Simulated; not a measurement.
# KInSn4: one candidate structure, part 2 of 2

Aim: relax KInSn4 from this start, MgInCu4 type (F-43m, No. 216), and see where it ends.

DFT PBE, scalar-relativistic, plane waves, PAW. Earlier steps stand in the parts before.

### 4 Relaxing cell and atoms


input.yaml reads:

```yaml
crystal:
  lattice:
    - [0.0, 4.5244919217, 4.5244919217]
    - [4.5244919217, 0.0, 4.5244919217]
    - [4.5244919217, 4.5244919217, 0.0]
  atoms:
    - { symbol: K, position: [0.0, 0.0, 0.0] }
    - { symbol: In, position: [0.25, 0.25, 0.25] }
    - { symbol: Sn, position: [0.1216089351, 0.626130355, 0.626130355] }
    - { symbol: Sn, position: [0.626130355, 0.626130355, 0.626130355] }
    - { symbol: Sn, position: [0.626130355, 0.1216089351, 0.626130355] }
    - { symbol: Sn, position: [0.626130355, 0.626130355, 0.1216089351] }
basis:
  ecutwfc: 420
kpoints:
  mp_grid: { grid: [8, 8, 8] }
hamiltonian:
  xc: pbe
scf:
  occupations: { method: gaussian, width: 0.1 }
output:
  forces: true
  stress: true
  eigenvalues: true
relax:
  adjacent_minimum: "off"
  f_tol: 0.01
  max_steps: 80
  cell: { stress_tol: 0.05 }
```

Command:

```
> dft run input.yaml --threads 1 --pin off --max-ram 2560MiB --backend cpu --events-out ev --progress --plain --runs-dir out
```

Standard output:

```text
Warning: RAYON_NUM_THREADS=1 ignored (pool sized by the plan → 1); use --threads N
Engine: dft, aarch64-unknown-linux-gnu
Pseudopotentials: kind: paw
Pseudopotential: K, paw, valence charge 9, recommended cutoff 420 eV (normal), K.paw
Pseudopotential: In, paw, valence charge 13, recommended cutoff 420 eV (normal), In.paw
Pseudopotential: Sn, paw, valence charge 14, recommended cutoff 420 eV (normal), Sn.paw
Functional definition: PBE
  parameter kappa = 0.804
  parameter beta = 0.06672455060314922
  exchange = pbe_x(kappa = kappa, mu = beta*pi^2/3)
  correlation = pbe_c(beta = beta)
Crystal: 6 atoms, lattice volume = 185.242 Å³
Basis set: ecut = 420 eV, 3695 PW (Γ), exchange–correlation on 90×90×90 points (8 copies of the dense FFT grid, shifted against one another)
Bands: 47, of which v1, the nominal top of the filled ones, is band 39 counted from 1 (38 counted from 0)
Symmetry: 24 space group operations
Space group: F-43m (ITA 216), of the structure as read, at distance tolerance 5.7e-5 Å
k-points: 29 of 512 (time reversal used)
Non-local potential: K, projectors of the file, l = 0: 3, l = 1: 2, l = 2: 2
Non-local potential: In, projectors of the file, l = 0: 2, l = 1: 2, l = 2: 2, l = 3: 2
Non-local potential: Sn, projectors of the file, l = 0: 2, l = 1: 2, l = 2: 2, l = 3: 2
PAW form: soft (Blöchl's): semilocal exchange-correlation on the pseudo side does not see the compensation charge
PAW one-centre angular grid: K, 110 points (default); XC on 64 Gauss nodes
PAW one-centre angular grid: In, 590 points (default); XC on 64 Gauss nodes
PAW one-centre angular grid: Sn, 590 points (default); XC on 64 Gauss nodes
Initial density: superposition of atomic densities (neutral atoms: chi_scale 0, normalization atom), corrected by the library's trained network
Initial wavefunctions: pseudopotential atomic-orbital guess
Functional: x = pbe(κ = 0.804, μ = 0.2195149727645171), c = pbe(β = 0.06672455060314922)
SCF iter   1: F=—  HF=-31232.816059 eV  |F-HF|=—  |Δ(HF+E_count)|=         —  Δρ=1.14e-3  dr2=5.59e-3  ethr=1.77e-3  ⟨swp⟩=8.3  Hψ=5674  notcnv=0
preconditioner: auto → Kerker (q_TF=auto, 2.362 Å⁻¹)  [metal: Δε(μ)=0.090 eV  Ē_g=17.695 eV  σ=0.100 eV  W_gap=0.47  n_scr=50 (ndim 8)  ℏωp=23.8 eV  f_vac=0.000  D(μ)=0.82/eV (n_scr^D=0)]
SCF iter   2: F=—  HF=-31232.817186 eV  |F-HF|=—  |Δ(HF+E_count)|=   1.13e-3  Δρ=7.62e-4  dr2=2.86e-3  ethr=7.16e-6  ⟨swp⟩=2.6  Hψ=2402  notcnv=0
SCF iter   3: F=—  HF=-31232.817011 eV  |F-HF|=—  |Δ(HF+E_count)|=   1.75e-4  Δρ=2.12e-4  dr2=2.43e-4  ethr=3.66e-6  ⟨swp⟩=2.0  Hψ=1587  notcnv=0
SCF iter   4: F=—  HF=-31232.816966 eV  |F-HF|=—  |Δ(HF+E_count)|=   4.48e-5  Δρ=1.07e-4  dr2=5.25e-5  ethr=3.11e-7  ⟨swp⟩=2.0  Hψ=2400  notcnv=0
SCF iter   5: F=—  HF=-31232.817015 eV  |F-HF|=—  |Δ(HF+E_count)|=   4.89e-5  Δρ=4.74e-5  dr2=1.19e-5  ethr=6.73e-8  ⟨swp⟩=2.0  Hψ=1578  notcnv=0
SCF iter   6: F=—  HF=-31232.817012 eV  |F-HF|=—  |Δ(HF+E_count)|=   2.90e-6  Δρ=1.84e-5  dr2=1.79e-6  ethr=1.52e-8  ⟨swp⟩=2.0  Hψ=1674  notcnv=0
SCF iter   7: F=—  HF=-31232.817011 eV  |F-HF|=—  |Δ(HF+E_count)|=   5.50e-7  Δρ=5.43e-6  dr2=1.06e-7  ethr=2.30e-9  ⟨swp⟩=2.0  Hψ=1681  notcnv=0
SCF iter   8: F=-31232.817011 eV  HF=-31232.817011 eV  |F-HF|=5.52e-9  |Δ(HF+E_count)|=   8.62e-9  Δρ=1.95e-6  dr2=1.06e-8  ethr=1.28e-10  ⟨swp⟩=10.4  Hψ=5642  notcnv=0
SCF 1 converged in 8 iterations: F = -31232.817011 eV  dr2 = 1.06e-8
relax step   1: F+E_penalty+E_count = -31232.81701128 eV  Δ(F+E_penalty+E_count) = +0.000e0 eV  max|allowed force component| = 9.920e-2 eV/Å  Δτ_max = 0.0000 Å  P = +0.005 GPa  Ω = 185.242 Å³  (8 SCF iters, dr2 threshold 1.00e-7 eV, accepted)
Crystal: 6 atoms, lattice volume = 185.198 Å³
Initial density: handed on by an earlier stage of this run
Initial wavefunctions: those handed on with the density
iter 1 solved again at ethr=5.51e-7 eV; its pass at ethr=3.10e-3 eV (dr2=4.30e-4 eV) is discarded
SCF iter   1: F=—  HF=-31232.823554 eV  |F-HF|=—  |Δ(HF+E_count)|=         —  Δρ=8.23e-4  dr2=5.02e-4  ethr=5.51e-7  ⟨swp⟩=3.0  Hψ=5976  notcnv=0
preconditioner: auto → Kerker (q_TF=auto, 2.362 Å⁻¹)  [metal: Δε(μ)=0.069 eV  Ē_g=17.709 eV  σ=0.100 eV  W_gap=0.37  n_scr=50 (ndim 8)  ℏωp=23.8 eV  f_vac=0.000  D(μ)=0.74/eV (n_scr^D=0)]
SCF iter   2: F=—  HF=-31232.823559 eV  |F-HF|=—  |Δ(HF+E_count)|=   4.26e-6  Δρ=4.87e-4  dr2=2.12e-4  ethr=5.51e-7  ⟨swp⟩=1.0  Hψ=1363  notcnv=0
SCF iter   3: F=—  HF=-31232.823580 eV  |F-HF|=—  |Δ(HF+E_count)|=   2.11e-5  Δρ=4.93e-5  dr2=1.40e-5  ethr=2.71e-7  ⟨swp⟩=1.0  Hψ=1363  notcnv=0
SCF iter   4: F=—  HF=-31232.823579 eV  |F-HF|=—  |Δ(HF+E_count)|=   9.89e-7  Δρ=2.27e-5  dr2=3.02e-6  ethr=1.79e-8  ⟨swp⟩=2.0  Hψ=1548  notcnv=0
SCF iter   5: F=-31232.823578 eV  HF=-31232.823578 eV  |F-HF|=1.58e-8  |Δ(HF+E_count)|=   4.84e-7  Δρ=4.25e-6  dr2=4.76e-8  ethr=7.69e-10  ⟨swp⟩=6.1  Hψ=6016  notcnv=0
SCF 2 converged in 5 iterations: F = -31232.823578 eV  dr2 = 4.76e-8
relax step   2: F+E_penalty+E_count = -31232.82357814 eV  Δ(F+E_penalty+E_count) = -6.567e-3 eV  max|allowed force component| = 1.379e-2 eV/Å  Δτ_max = 0.0222 Å  P = -0.005 GPa  Ω = 185.198 Å³  energy of the carried Pulay correction = +6.582e-6 eV  (5 SCF iters, dr2 threshold 6.00e-7 eV, accepted)
Crystal: 6 atoms, lattice volume = 185.185 Å³
iter 1 solved again at ethr=7.73e-9 eV; its pass at ethr=3.10e-3 eV (dr2=6.03e-6 eV) is discarded
SCF iter   1: F=—  HF=-31232.823710 eV  |F-HF|=—  |Δ(HF+E_count)|=         —  Δρ=9.89e-5  dr2=7.26e-6  ethr=7.73e-9  ⟨swp⟩=3.0  Hψ=5722  notcnv=0
preconditioner: auto → Kerker (q_TF=auto, 2.362 Å⁻¹)  [metal: Δε(μ)=0.072 eV  Ē_g=17.709 eV  σ=0.100 eV  W_gap=0.39  n_scr=50 (ndim 8)  ℏωp=23.8 eV  f_vac=0.000  D(μ)=0.74/eV (n_scr^D=0)]
SCF iter   2: F=—  HF=-31232.823710 eV  |F-HF|=—  |Δ(HF+E_count)|=   5.05e-7  Δρ=5.87e-5  dr2=3.10e-6  ethr=7.73e-9  ⟨swp⟩=1.0  Hψ=1363  notcnv=0
SCF iter   3: F=—  HF=-31232.823711 eV  |F-HF|=—  |Δ(HF+E_count)|=   4.21e-7  Δρ=6.03e-6  dr2=2.13e-7  ethr=3.98e-9  ⟨swp⟩=1.0  Hψ=1363  notcnv=0
SCF iter   4: F=—  HF=-31232.823711 eV  |F-HF|=—  |Δ(HF+E_count)|=   1.92e-8  Δρ=2.65e-6  dr2=3.87e-8  ethr=2.73e-10  ⟨swp⟩=2.0  Hψ=1565  notcnv=0
SCF iter   5: F=-31232.823711 eV  HF=-31232.823711 eV  |F-HF|=1.46e-11  |Δ(HF+E_count)|=   6.62e-9  Δρ=4.50e-7  dr2=4.85e-10  ethr=1.52e-11  ⟨swp⟩=5.6  Hψ=4937  notcnv=0
SCF 3 converged in 5 iterations: F = -31232.823711 eV  dr2 = 4.85e-10
relax step   3: F+E_penalty+E_count = -31232.82371055 eV  Δ(F+E_penalty+E_count) = -1.324e-4 eV  max|allowed force component| = 6.194e-5 eV/Å  Δτ_max = 0.0027 Å  P = -0.005 GPa  Ω = 185.185 Å³  energy of the carried Pulay correction = +8.546e-6 eV  (5 SCF iters, dr2 threshold 1.19e-8 eV, accepted)
Initial wavefunctions: pseudopotential atomic-orbital guess (no wavefunctions were taken with the density)
iter 1 solved again at ethr=1.02e-7 eV; its pass at ethr=3.10e-3 eV (dr2=7.99e-5 eV) is discarded
SCF iter   1: F=—  HF=-31232.823661 eV  |F-HF|=—  |Δ(HF+E_count)|=         —  Δρ=5.51e-7  dr2=6.26e-10  ethr=1.02e-7  ⟨swp⟩=4.0  Hψ=9139  notcnv=0
eigensolver tolerance schedule: the retry pair's looser diagonalisation over-reported the residual by 127698.17 of it (diagonalisation noise at an unbounded share of the residual, at the tolerance the schedule requests for it); recorded, not acted on — ethr = c·dr2/N_el stays at c = 1.0e-1
SCF iter   2: F=—  HF=-31232.823706 eV  |F-HF|=—  |Δ(HF+E_count)|=   4.57e-5  Δρ=3.18e-7  dr2=2.66e-10  ethr=1.00e-12  ⟨swp⟩=4.1  Hψ=3928  notcnv=0
SCF iter   3: F=—  HF=-31232.823706 eV  |F-HF|=—  |Δ(HF+E_count)|=  3.64e-11  Δρ=1.62e-7  dr2=9.33e-11  ethr=1.00e-12  ⟨swp⟩=1.0  Hψ=1363  notcnv=0
SCF iter   4: F=-31232.823706 eV  HF=-31232.823706 eV  |F-HF|=2.18e-11  |Δ(HF+E_count)|=  1.46e-11  Δρ=6.67e-8  dr2=1.47e-11  ethr=1.00e-12  ⟨swp⟩=7.6  Hψ=5591  notcnv=0
SCF 4 converged in 4 iterations: F = -31232.823706 eV  dr2 = 1.47e-11
relax step   4: F+E_penalty+E_count = -31232.82370640 eV  Δ(F+E_penalty+E_count) = +4.154e-6 eV  max|allowed force component| = 6.123e-5 eV/Å  Δτ_max = 0.0000 Å  P = -0.005 GPa  Ω = 185.185 Å³  stress off target by 4.67e-3 GPa  SCF on the basis re-selected at this cell (its energy is not comparable with the rows above)  (4 SCF iters)
basis re-selected at this cell: Δ(F+E_penalty+E_count) = +4.154e-6 eV, ΔP = -0.000 GPa vs the last step (what re-selecting the basis moved, of the pressure what is left beyond the Pulay correction that the steps carried, after the strain that the cell walked since its last selection, with what the two solves' SCF thresholds leave and, on support functions, any second-order correction that the steps lacked; it is no measure of the basis error at this ecutwfc). This SCF's stress stands 4.67e-3 GPa from its target on what of the cell is left free (relax.cell.stress_tol is 5.00e-2 GPa) and its largest allowed force component is 6.12e-5 eV/Å (relax.f_tol is 1.00e-2 eV/Å): within both
SCF converged after 4 iterations
Free energy (F): -31232.823706 eV
Harris-Foulkes:  -31232.823706 eV  (|F-HF|=2.18e-11)
Internal energy: -31232.820009 eV  (E = F + TS)
E sigma→0 (E₀):  -31232.821858 eV
Entropy (-TS):   -0.003697 eV (-0.616 meV/atom)
Fermi energy:    8.382934 eV
--- Per-component energies (eV) ---
  E_band       = -571.655224
  E_kinetic    = 1237.683437
  E_local      = -5764.762803  (includes V_loc(G=0)·N_el)
  E_nonlocal   = 248.267932
  E_hartree    = 3048.170264
  E_xc         = -1880.966494
  E_vxc        = -647.888803  (∫ρ·V_xc dr)
  E_paw        = -21474.445556  (= ΣΔE_a)
  E_vpaw       = -1741.295519  (= ΣTr[D̂ρ^β])
  E_aug_tail   = 0.000020  (compensation charges beyond the density's cutoff)
  E_ewald      = -6646.766809
  E_smearing   = -0.003697  (= −TS)
  E_closure    = 0.000000  (closes the sum)
  Σ components = -31232.823706   (vs F -31232.823706, Δ=0.00e0)
--- Forces (eV/Å), atoms counted from 1 ---
  atom   1  K     -0.00000000    -0.00000000     0.00000000
  atom   2  In     0.00000000     0.00000000     0.00000000
  atom   3  Sn     0.00006123    -0.00006123    -0.00006123
  atom   4  Sn     0.00006123     0.00006123     0.00006123
  atom   5  Sn    -0.00006123     0.00006123    -0.00006123
  atom   6  Sn    -0.00006123    -0.00006123     0.00006123
  max |Σ_I F_I| component: 7.29e-17 eV/Å
--- Stress (GPa, compression-positive) ---
       -0.004667      -0.000000      -0.000000
       -0.000000      -0.004667      -0.000000
       -0.000000       0.000000      -0.004667
  P = ⅓ Tr σ = -0.0047 GPa (-0.047 kbar)
--- Band table (eV; the first three rows and the last of 29) ---
  k-point 0: bands = ["-22.2733", "-13.1168", "-13.0459", "-13.0459", "-13.0459", "-13.0459", "-13.0459", "-12.9398", "-12.9398", "-12.9398", "-12.8789", "-12.8789", "-12.8789", "-12.8709", "-12.8709", "-12.8461", "-12.8461", "-12.8461", "-12.7714", "-12.7714", "-12.7714", "-6.1567", "-6.1567", "-6.1567", "-6.1442", "-6.1442", "-5.8008", "-5.8008", "-5.8008", "-1.6109", "3.0927", "3.0927", "3.0927", "3.7232", "4.6209", "5.6640", "5.6640", "5.6640", "7.2460", "7.2460", "9.7875", "9.7875", "9.7875", "12.1687", "13.4451", "13.4451", "13.4451"]
  k-point 1: bands = ["-22.2733", "-13.1103", "-13.0451", "-13.0451", "-13.0436", "-13.0366", "-13.0366", "-12.9397", "-12.9377", "-12.9377", "-12.8807", "-12.8807", "-12.8789", "-12.8721", "-12.8721", "-12.8548", "-12.8469", "-12.8469", "-12.7802", "-12.7802", "-12.7713", "-6.1563", "-6.1563", "-6.1557", "-6.1442", "-6.1442", "-5.8045", "-5.8014", "-5.8014", "-1.5353", "2.4100", "3.0378", "3.0378", "4.0709", "4.6280", "5.7757", "5.7757", "6.2118", "7.2433", "7.2433", "9.6164", "10.0076", "10.0076", "12.5527", "12.7538", "12.7538", "13.4787"]
  k-point 2: bands = ["-22.2733", "-13.0950", "-13.0431", "-13.0431", "-13.0344", "-13.0102", "-13.0102", "-12.9393", "-12.9316", "-12.9316", "-12.8877", "-12.8877", "-12.8793", "-12.8790", "-12.8737", "-12.8737", "-12.8510", "-12.8510", "-12.8033", "-12.8033", "-12.7713", "-6.1553", "-6.1553", "-6.1529", "-6.1443", "-6.1443", "-5.8137", "-5.8028", "-5.8028", "-1.3186", "1.5337", "2.9203", "2.9203", "3.8462", "5.2392", "5.9749", "5.9749", "7.2502", "7.3996", "7.3996", "9.4993", "10.4416", "10.4416", "11.7009", "11.7009", "12.2609", "13.3267"]
  k-point 28: bands = ["-22.2732", "-13.0208", "-13.0207", "-13.0178", "-13.0169", "-12.9479", "-12.9466", "-12.9411", "-12.9409", "-12.9150", "-12.9148", "-12.9104", "-12.9102", "-12.8917", "-12.8912", "-12.8765", "-12.8765", "-12.8519", "-12.8518", "-12.8308", "-12.8306", "-6.1526", "-6.1512", "-6.1474", "-6.1457", "-6.1442", "-5.8176", "-5.8168", "-5.8118", "-0.1390", "-0.0749", "1.9487", "2.2722", "4.1435", "6.1128", "6.4845", "6.8630", "8.5658", "8.6138", "9.0206", "9.2151", "9.6498", "10.3425", "11.7386", "11.7959", "12.2366", "12.2493"]
--- Relaxed structure (3 steps of the walk, 3 accepted, 1 SCFs on fresh bases) ---
  F+E_penalty+E_count = -31232.82370640 eV   max|allowed force component| = 6.123e-5 eV/Å   (the final SCF, on the basis selected at the relaxed cell)
  cell:  # Å, volume = 185.1852 Å³
    - [2.547686016447795e-34, 4.524029302368881, 4.524029302368881]
    - [4.524029302368881, 2.802454618092574e-34, 4.524029302368881]
    - [4.524029302368881, 4.524029302368881, 1.1464587074015077e-33]
  atoms:
    - { symbol: K, position: [1.5575923433881728e-19, -9.185801513142564e-20, -1.4777158759244832e-19] }
    - { symbol: In, position: [0.25, 0.25, 0.25] }
    - { symbol: Sn, position: [0.12534180082246282, 0.6248860663925124, 0.6248860663925124] }
    - { symbol: Sn, position: [0.6248860663925124, 0.6248860663925124, 0.6248860663925124] }
    - { symbol: Sn, position: [0.6248860663925124, 0.12534180082246282, 0.6248860663925124] }
    - { symbol: Sn, position: [0.6248860663925124, 0.6248860663925124, 0.12534180082246282] }
```

It took 1.9 min on 1 thread of Arm Neoverse V1, shared host; peak memory 0.53 GiB.

The steps of the relaxation:

```csv
step,energy from step 1 (eV/cell),largest force component (eV/Å),pressure (GPa),volume (Å³)
1,0.0000,0.0992,0.01,185.24
2,-0.0066,0.0138,-0.01,185.20
3,-0.0067,0.0001,0.00,185.19
4,-0.0067,0.0001,0.00,185.19
```

Step 1 is the start. Step 4 repeats the geometry before it on a plane-wave basis chosen anew for that cell, so its energy need not be comparable with the rows above.

Lengths and angles in the start's conventional setting:

|  | before | after | change |
| --- | --- | --- | --- |
| a (Å) | 9.049 | 9.048 | 0.0 % |
| b (Å) | 9.049 | 9.048 | 0.0 % |
| c (Å) | 9.049 | 9.048 | 0.0 % |
| volume (Å³/atom) | 30.87 | 30.86 | 0.0 % |
| shortest distance (Å) | 3.170 | 3.196 | +0.8 % |
| space group (0.01 Å) | F-43m | F-43m | same |

Forces and stress were held to the start's 24 operations: a distortion of lower symmetry was not tested.

### 5 Changed: mixing.algorithm msr1, mixing.beta 0.3, eigensolver.kind davidson

input.yaml reads:

```yaml
crystal:
  lattice:
    - [0.0, 4.5240293024, 4.5240293024]
    - [4.5240293024, 0.0, 4.5240293024]
    - [4.5240293024, 4.5240293024, 0.0]
  atoms:
    - { symbol: K, position: [0.0, 0.0, 0.0] }
    - { symbol: In, position: [0.25, 0.25, 0.25] }
    - { symbol: Sn, position: [0.1253418008, 0.6248860664, 0.6248860664] }
    - { symbol: Sn, position: [0.6248860664, 0.6248860664, 0.6248860664] }
    - { symbol: Sn, position: [0.6248860664, 0.1253418008, 0.6248860664] }
    - { symbol: Sn, position: [0.6248860664, 0.6248860664, 0.1253418008] }
basis:
  ecutwfc: 420
kpoints:
  mp_grid: { grid: [8, 8, 8] }
hamiltonian:
  xc: pbe
scf:
  occupations: { method: gaussian, width: 0.1 }
  mixing: { algorithm: msr1, beta: 0.3 }
  eigensolver: { kind: davidson }
output:
  forces: true
  eigenvalues: true
  stress: true
```

Command:

```
> dft run input.yaml --threads 1 --pin off --max-ram 2560MiB --backend cpu --events-out ev --progress --plain --runs-dir out
```

Standard output (excerpt; [...] marks lines left out):

```text
Warning: RAYON_NUM_THREADS=1 ignored (pool sized by the plan → 1); use --threads N
[...]
[... 5 set-up lines as earlier in the session ...]
[...]
Crystal: 6 atoms, lattice volume = 185.185 Å³
Basis set: ecut = 420 eV, 3695 PW (Γ), exchange–correlation on 90×90×90 points (8 copies of the dense FFT grid, shifted against one another)
Bands: 47, of which v1, the nominal top of the filled ones, is band 39 counted from 1 (38 counted from 0)
[... 2 set-up lines as earlier in the session ...]
k-points: 29 of 512 (time reversal used)
[...]
SCF converged after 9 iterations
Free energy (F): -31232.823706 eV
[...]
E sigma→0 (E₀):  -31232.821858 eV
Entropy (-TS):   -0.003697 eV (-0.616 meV/atom)
Fermi energy:    8.382953 eV
[...]
--- Forces (eV/Å), atoms counted from 1 ---
  atom   1  K     -0.00000000    -0.00000000    -0.00000000
  atom   2  In    -0.00000000     0.00000000     0.00000000
  atom   3  Sn     0.00006035    -0.00006035    -0.00006035
  atom   4  Sn     0.00006035     0.00006035     0.00006035
  atom   5  Sn    -0.00006035     0.00006035    -0.00006035
  atom   6  Sn    -0.00006035    -0.00006035     0.00006035
[...]
--- Stress (GPa, compression-positive) ---
       -0.004628       0.000000      -0.000000
       -0.000000      -0.004628       0.000000
       -0.000000       0.000000      -0.004628
  P = ⅓ Tr σ = -0.0046 GPa (-0.046 kbar)
--- Band table (eV; the first three rows and the last of 29) ---
[...]
```

It took 49 s on 1 thread of Arm Neoverse V1, shared host; peak memory 0.48 GiB.

```csv
run,ending,energy change,pressure (GPa),gap (eV),force (eV/Å),cycles,time
step 4,converged,0,0.0,0.00,0.00,-,1.9 min
variant,converged,0.0 meV/atom,0.0,0.00,0.00,9,49 s
```

With the changed mixing and solver the energy agrees within 0.5 meV/atom.

### 6 Results

The summary covers parts 1 to 2. Changes of volume or cell count from the first structure of part 1.

Formation energies count from the elements, computed with the same settings in runs not shown here.

```
                          quantity                                                                      value
               cell (conventional)  a = 9.048 Å, b = 9.048 Å, c = 9.048 Å, α = 90.00°, β = 90.00°, γ = 90.00°
                       space group                                                            F-43m (No. 216)
                            volume                                                              30.86 Å³/atom
                   gap on the mesh                                                               none (metal)
formation energy from the elements                                                             -0.057 eV/atom
```

The space group stayed F-43m, and from the first guess the volume went from 25.77 to 30.86 Å³/atom. With -0.06 eV/atom it lies under the elements, which doesn't yet make it stable against other compounds of them.
